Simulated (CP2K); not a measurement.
**CH7BClNSi (SMILES CB(N)[SiH2]Cl) at 3 levels**

Aim: a comparison of 3 runs (MNDO, PM3, PM6) of CH7BClNSi. 

The results are computed with CP2K 2026.2.

1 further run of the same task is left out (set aside as unsound or not needed).

**1. The system as given**

CH7BClNSi: 12 atoms, total charge 0, spin state singlet. SMILES: `CB(N)[SiH2]Cl`. The shape comes from a force field and isn't a relaxed structure. This is one conformer, not always the lowest.

Bond lengths: C1–B2 1.527 Å, B2–N3 1.524 Å, B2–Si4 2.010 Å, Si4–Cl5 2.074 Å, C1–H6 1.104 Å, C1–H7 1.158 Å, C1–H8 1.098 Å, N3–H9 1.036 Å, N3–H10 1.079 Å, Si4–H11 1.509 Å, Si4–H12 1.421 Å. Some angles: C1–B2–N3 118.9°, C1–B2–Si4 120.8°, N3–B2–Si4 120.3°, B2–Si4–Cl5 107.5°, B2–C1–H6 114.2°, B2–C1–H7 109.6°, B2–C1–H8 111.7°, B2–N3–H9 104.4°, B2–N3–H10 104.7°, B2–Si4–H11 105.4°.

**2. A single-point energy at MNDO (run 1)**

File gas.inp:

```
&GLOBAL
  PROJECT_NAME gas
  RUN_TYPE ENERGY
  PRINT_LEVEL MEDIUM
&END GLOBAL

&FORCE_EVAL
  METHOD Quickstep
  &DFT
    CHARGE 0
    MULTIPLICITY 1
    &QS
      METHOD MNDO
      EPS_DEFAULT 1.0E-10
      &SE
        &COULOMB
          CUTOFF [angstrom] 50
          RC_RANGE [angstrom] 0
        &END COULOMB
        &EXCHANGE
          CUTOFF [angstrom] 50
          RC_RANGE [angstrom] 0
        &END EXCHANGE
      &END SE
    &END QS
    &POISSON
      PERIODIC NONE
      POISSON_SOLVER ANALYTIC
    &END POISSON
    # SCF settings
    &SCF
      SCF_GUESS ATOMIC
      EPS_SCF 1.0E-08
      MAX_SCF 100
      EPS_DIIS 1
      &DIAGONALIZATION
        ALGORITHM STANDARD
      &END DIAGONALIZATION
      &MIXING
        METHOD DIRECT_P_MIXING
        ALPHA 0.4
      &END MIXING
    &END SCF
    &PRINT
      &MOMENTS
        PERIODIC F
        REFERENCE COM
        MAX_MOMENT 1
      &END MOMENTS
      &MO ON
        ENERGIES T
        OCCUPATION_NUMBERS T
        NDIGITS 6
        &EACH
          QS_SCF 0
        &END EACH
        ADD_LAST NUMERIC
      &END MO
      &HIRSHFELD OFF
      &END HIRSHFELD
    &END PRINT
  &END DFT
  &SUBSYS
    # box in angstrom
    &CELL
      ABC [angstrom] 12.9 12.7 12.1
      PERIODIC NONE
    &END CELL
    &COORD
      C     -1.591000     0.293800     0.079800
      B     -0.197400    -0.261000    -0.204100
      N     -0.047700    -1.400400    -1.204800
      Si     1.418900     0.489500     0.726100
      Cl     1.539000     2.501800     0.238800
      H     -1.892300     0.239300     1.140900
      H     -1.625500     1.417500    -0.196100
      H     -2.353700    -0.182200    -0.551100
      H      0.665200    -1.062300    -1.876700
      H      0.440000    -2.187700    -0.651000
      H      1.143400     0.328000     2.200700
      H      2.578000    -0.231500     0.331400
    &END COORD
    &TOPOLOGY
      &CENTER_COORDINATES
      &END CENTER_COORDINATES
    &END TOPOLOGY
  &END SUBSYS
&END FORCE_EVAL
```

Started as:

```bash
OMP_NUM_THREADS=1 cp2k.psmp -i gas.inp -o gas.out
```

Standard output:

```text
CP2K| version string:                                       CP2K version 2026.2
[...]
 GLOBAL| Method name                                                        CP2K
[...]
 GLOBAL| Run type                                                         ENERGY
[...]
                             - Atoms:                                         12
[...]
                             - Spherical basis functions:                     27
[...]
 Number of electrons:                                                         30
[...]
     1 P_Mix/Diag. 0.40E+00    0.0     0.82785229       -27.7947483462 -2.78E+01
[...]
    30 DIIS/Diag.  0.69E-08    0.0     9.5209E-09       -34.8601412998  5.68E-14
  *** SCF run converged in    30 steps ***
  Core-core repulsion energy [eV]:                           1928.95632049378810
  Core Hamiltonian energy [eV]:                             -1497.87365263684683
  Two-electron integral energy [eV]:                        -2759.35070811779042
  Electronic energy [eV]:                                   -2877.54900669574226
  Total energy [eV]:                                         -948.59268620195405
  Atomic reference energy [eV]:                               946.65177588512438
  Heat of formation [kcal/mol]:                               -44.75845874488009
[...]
 SE_DIPOLE| Moment [Debye]         -1.14756412       1.88125094      -1.21537010
 SE_DIPOLE| Derivative [a.u.]       0.00000000       0.00000000       0.00000000
 ENERGY| Total FORCE_EVAL ( QS ) energy [hartree]            -34.860141299774455
[...]
```

It took 0.99 s on 1 thread of Intel Xeon 6975P-C (Granite Rapids), shared host; peak memory 0.18 GiB.

**3. Energy and gradient at PM3 (run 2)**

File qs.inp:

```
&GLOBAL
 PROJECT qs
 RUN_TYPE ENERGY_FORCE
 PRINT_LEVEL MEDIUM
&END

&FORCE_EVAL
 METHOD Quickstep
 &DFT
  &QS
   METHOD PM3
   EPS_DEFAULT 1.0E-08
   &SE
    &COULOMB
     CUTOFF [angstrom] 50
     RC_RANGE [angstrom] 0
    &END
    &EXCHANGE
     CUTOFF [angstrom] 50
     RC_RANGE [angstrom] 0
    &END
   &END
  &END
  ! isolated system
  &POISSON
   PERIODIC NONE
   POISSON_SOLVER ANALYTIC
  &END
  &SCF
   SCF_GUESS ATOMIC
   EPS_SCF 1.0E-07
   MAX_SCF 100
   ADDED_MOS 8
   &DIAGONALIZATION
    ALGORITHM STANDARD
   &END
   &MIXING
    METHOD DIRECT_P_MIXING
    ALPHA 0.4
   &END
  &END
  ! extra output
  &PRINT
   &MOMENTS
    PERIODIC F
    REFERENCE COM
    MAX_MOMENT 1
   &END
   &MO ON
    ENERGIES T
    OCCUPATION_NUMBERS T
    NDIGITS 6
    &EACH
     QS_SCF 0
    &END
    ADD_LAST NUMERIC
   &END
   &HIRSHFELD OFF
   &END
  &END
 &END
 &SUBSYS
  &CELL
   ABC 20.9 20.7 20.1
   PERIODIC NONE
  &END
  &COORD
   C      8.746850    10.486750     9.967800
   B     10.140450     9.931950     9.683900
   N     10.290150     8.792550     8.683200
   Si    11.756750    10.682450    10.614100
   Cl    11.876850    12.694750    10.126800
   H      8.445550    10.432250    11.028900
   H      8.712350    11.610450     9.691900
   H      7.984150    10.010750     9.336900
   H     11.003050     9.130650     8.011300
   H     10.777850     8.005250     9.237000
   H     11.481250    10.520950    12.088700
   H     12.915850     9.961450    10.219400
  &END
 &END
 ! extra output
 &PRINT
  &FORCES ON
  &END
 &END
&END
```

Started as:

```bash
OMP_NUM_THREADS=1 cp2k.psmp -i qs.inp > qs.out 2>&1
```

Standard output:

```text
CP2K| version string:                                       CP2K version 2026.2
[...]
 GLOBAL| Method name                                                        CP2K
[...]
 GLOBAL| Run type                                                   ENERGY_FORCE
[...]
                             - Atoms:                                         12
[...]
                             - Spherical basis functions:                     27
[...]
 Number of electrons:                                                         30
[...]
     1 P_Mix/Diag. 0.40E+00    0.0     0.86863743       -24.4110154007 -2.44E+01
[...]
    30 DIIS/Diag.  0.75E-07    0.0     0.00000009       -30.7744273687 -6.39E-14
  *** SCF run converged in    30 steps ***
  Core-core repulsion energy [eV]:                           1837.54240718749338
  Core Hamiltonian energy [eV]:                             -1246.54849117238336
  Two-electron integral energy [eV]:                        -2856.81734422094860
  Electronic energy [eV]:                                   -2674.95716328285789
  Total energy [eV]:                                         -837.41475609536440
  Atomic reference energy [eV]:                               835.41793238512446
  Heat of formation [kcal/mol]:                               -46.04785233022195
[...]
 ENERGY| Total FORCE_EVAL ( QS ) energy [hartree]            -30.774427368698454
 FORCES| Atomic forces [hartree/bohr]
 FORCES|   Atom     x               y               z               |f|
 FORCES|      1 -1.50875558E-02  3.74623486E-02 -4.72426955E-03   4.06617834E-02
 FORCES|      2  1.87165062E-02 -1.04568891E-02 -5.52098562E-03   2.21390022E-02
 FORCES|      3  4.39875107E-02 -1.64181330E-02  1.78896726E-02   5.02443686E-02
 FORCES|      4 -3.20333146E-02 -4.10088867E-03  2.10411302E-03   3.23632171E-02
 FORCES|      5  2.28142780E-03  2.27929274E-03  3.11465676E-04   3.23992270E-03
 FORCES|      6  4.61895081E-03 -2.74438758E-03 -8.70224680E-03   1.02271926E-02
 FORCES|      7  4.02161632E-03 -3.22168564E-02  8.05972552E-03   3.34523304E-02
 FORCES|      8  2.18908151E-03 -2.23310246E-04  4.94246763E-03   5.41016928E-03
 FORCES|      9 -2.10381586E-02 -9.01791445E-03  1.89299781E-02   2.97030465E-02
 FORCES|     10 -2.45624641E-02  3.82991941E-02 -2.55402777E-02   5.21770897E-02
 FORCES|     11  4.13926373E-03  1.73696073E-03 -4.89760571E-03   6.64357422E-03
 FORCES|     12  1.27671360E-02 -4.59941675E-03 -2.85203720E-03   1.38668134E-02
 FORCES| Sum     1.11022302E-16  8.46545056E-16  2.63677968E-16
[...]
```

Wall time 0.93 s (1 thread of Intel Xeon 6975P-C (Granite Rapids), shared host); peak memory 0.19 GiB.

**4. The energy at PM6 (run 3)**

File gas.inp:

```
&GLOBAL
 PROJECT_NAME gas
 RUN_TYPE ENERGY
 PRINT_LEVEL MEDIUM
&END GLOBAL

&FORCE_EVAL
 METHOD QUICKSTEP
 &DFT
  &QS
   METHOD PM6
   EPS_DEFAULT 1.0E-10
   &SE
    &COULOMB
     CUTOFF [angstrom] 50
     RC_RANGE [angstrom] 0
    &END COULOMB
    &EXCHANGE
     CUTOFF [angstrom] 50
     RC_RANGE [angstrom] 0
    &END EXCHANGE
   &END SE
  &END QS
  &POISSON
   PERIODIC NONE
   POISSON_SOLVER ANALYTIC
  &END POISSON
  &SCF
   SCF_GUESS ATOMIC
   EPS_SCF 1.0E-06
   MAX_SCF 150
   ADDED_MOS 2
   EPS_DIIS 1
   &DIAGONALIZATION
    ALGORITHM STANDARD
   &END DIAGONALIZATION
   &MIXING
    METHOD DIRECT_P_MIXING
    ALPHA 0.4
   &END MIXING
  &END SCF
  &PRINT
   &MOMENTS
    PERIODIC F
    REFERENCE COM
    MAX_MOMENT 1
   &END MOMENTS
   &MO ON
    ENERGIES T
    OCCUPATION_NUMBERS T
    NDIGITS 6
    &EACH
     QS_SCF 0
    &END EACH
    ADD_LAST NUMERIC
   &END MO
   &HIRSHFELD OFF
   &END HIRSHFELD
  &END PRINT
 &END DFT
 &SUBSYS
  &CELL
   ABC 16.9 16.7 16.1
   PERIODIC NONE
  &END CELL
  &COORD
   UNIT bohr
   C     -3.0065543     0.5552015     0.1508001
   B     -0.3730319    -0.4932185    -0.3856931
   N     -0.0901399    -2.6463725    -2.2767420
   Si     2.6813324     0.9250209     1.3721301
   Cl     2.9082885     4.7277168     0.4512666
   H     -3.5759287     0.4522115     2.1559885
   H     -3.0717498     2.6786868    -0.3705753
   H     -4.4478484    -0.3443081    -1.0414281
   H      1.2570458    -2.0074561    -3.5464490
   H      0.8314795    -4.1341538    -1.2302117
   H      2.1607129     0.6198302     4.1587203
   H      4.8717139    -0.4374716     0.6262552
  &END COORD
  &TOPOLOGY
   &CENTER_COORDINATES
   &END CENTER_COORDINATES
  &END TOPOLOGY
 &END SUBSYS
&END FORCE_EVAL
```

Started as:

```bash
OMP_NUM_THREADS=1 cp2k.psmp gas.inp > gas.out
```

Standard output:

```text
CP2K| version string:                                       CP2K version 2026.2
[...]
 GLOBAL| Method name                                                        CP2K
[...]
 GLOBAL| Run type                                                         ENERGY
[...]
                             - Atoms:                                         12
[...]
                             - Spherical basis functions:                     37
[...]
 Number of electrons:                                                         30
[...]
     1 P_Mix/Diag. 0.40E+00    0.0     0.81834432       -22.0005263056 -2.20E+01
[...]
    19 DIIS/Diag.  0.60E-07    0.0     0.00000053       -28.6606211299 -2.56E-12
  *** SCF run converged in    19 steps ***
  Core-core repulsion energy [eV]:                           1845.41816747292137
  Core Hamiltonian energy [eV]:                             -1225.40419966309628
  Two-electron integral energy [eV]:                        -2799.81826188539480
  Electronic energy [eV]:                                   -2625.31333060579391
  Total energy [eV]:                                         -779.89516313287243
  Atomic reference energy [eV]:                               779.72405588512447
  Heat of formation [kcal/mol]:                                -3.94582718370375
[...]
 SE_DIPOLE| Moment [Debye]         -1.14414745       0.82051566      -1.05891891
 SE_DIPOLE| Derivative [a.u.]       0.00000000       0.00000000       0.00000000
 ENERGY| Total FORCE_EVAL ( QS ) energy [hartree]            -28.660621129893947
[...]
```

It took 0.97 s on 1 thread of Intel Xeon 6975P-C (Granite Rapids), shared host; peak memory 0.19 GiB.

**5. The series**

```
run  level      task  SCF convergence threshold  energy (Eh)  dipole moment (D)  HOMO energy (eV)  heat of formation (kcal/mol)  wall time
  1   MNDO    energy                      1e-08   -34.860141               2.52             -9.69                         -44.8     0.99 s
  2    PM3  gradient                      1e-07   -30.774427               2.01             -9.37                         -46.0     0.93 s
  3    PM6    energy                      1e-06   -28.660621               1.76             -8.35                          -3.9     0.97 s
```

**6. Summary of results**

| quantity | value |
| --- | --- |
| run 3: total energy | -28.66062 Eh |
| run 3: dipole moment | 1.76 D |
| run 3: HOMO energy | -8.35 eV |
| run 3: LUMO energy | -1.17 eV |
| run 3: HOMO–LUMO gap | 7.18 eV |
| run 3: heat of formation | -3.9 kcal/mol |

What this shows: The dipole moment (its size) runs from 1.76 D (PM6) to 2.52 D (MNDO). Force-field and semi-empirical energies have zeros of their own, so their totals don't compare. All runs together took 2.9 s, the longest 0.99 s.
